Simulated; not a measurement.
# Exchange and kinetic functionals tested on atomic densities: Cu, Tc, Rh⁴⁺, Mg, Bk⁴⁺, O⁴⁺

One table from this session's results is given with a row withheld; the runs are named, their logs left out.

Program: a radial shooting solver on a logarithmic mesh, Libxc functionals. Level of theory: non-relativistic Kohn-Sham, exchange-only LDA, spin-polarised, spherical densities, point nucleus; open shells are filled with parallel spins first. These are calculated values, not measurements, unless marked.

## The system

- species: Cu ([Ar] 3d10 4s1), Tc ([Kr] 4d5 5s2), Rh⁴⁺ ([Kr] 4d5), Mg ([Ne] 3s2), Bk⁴⁺ ([Rn] 5f7), O⁴⁺ ([He] 2s2)

The first run:

The run's settings:

```text
Z 29
configuration [Ar] 3d10 4s1
relativity non-relativistic
functional lda,
spin polarised
nucleus point
```

Among the steps run: Cu, [Ar] 3d10 4s1.

One of the session's tables, all rows but one given; the rest of the session is left out.

It belongs to the step «Cu, [Ar] 3d10 4s1». From the orbitals of this run (lengths in bohr):

```
  level     <r>  outermost maximum (interpolated)  90 % within  nodes
3s down  0.7237                             0.622         1.09      2
  3s up  0.7242                             0.622         1.09      2
3p down  0.7545                             0.623         1.17      1
  3p up  0.7557                             0.623         1.17      1
  4s up   3.013                              2.35         4.70      3
  3d up   1.073                             0.599         1.98      0
3d down   1.025                             0.597         1.85      0
4s down       ?                                 ?            ?      ?
```

Q: Estimate the row for 4s down from the others.

The run gave: <r>: 3.059; outermost maximum (interpolated): 2.29; 90 % within: 4.87; nodes: 3. In the column «<r>» it is the highest.

Timing: 6 timed runs behind this needed 0.08 to 0.36 s of wall time each (median 0.21 s), on one thread (processor not recorded).
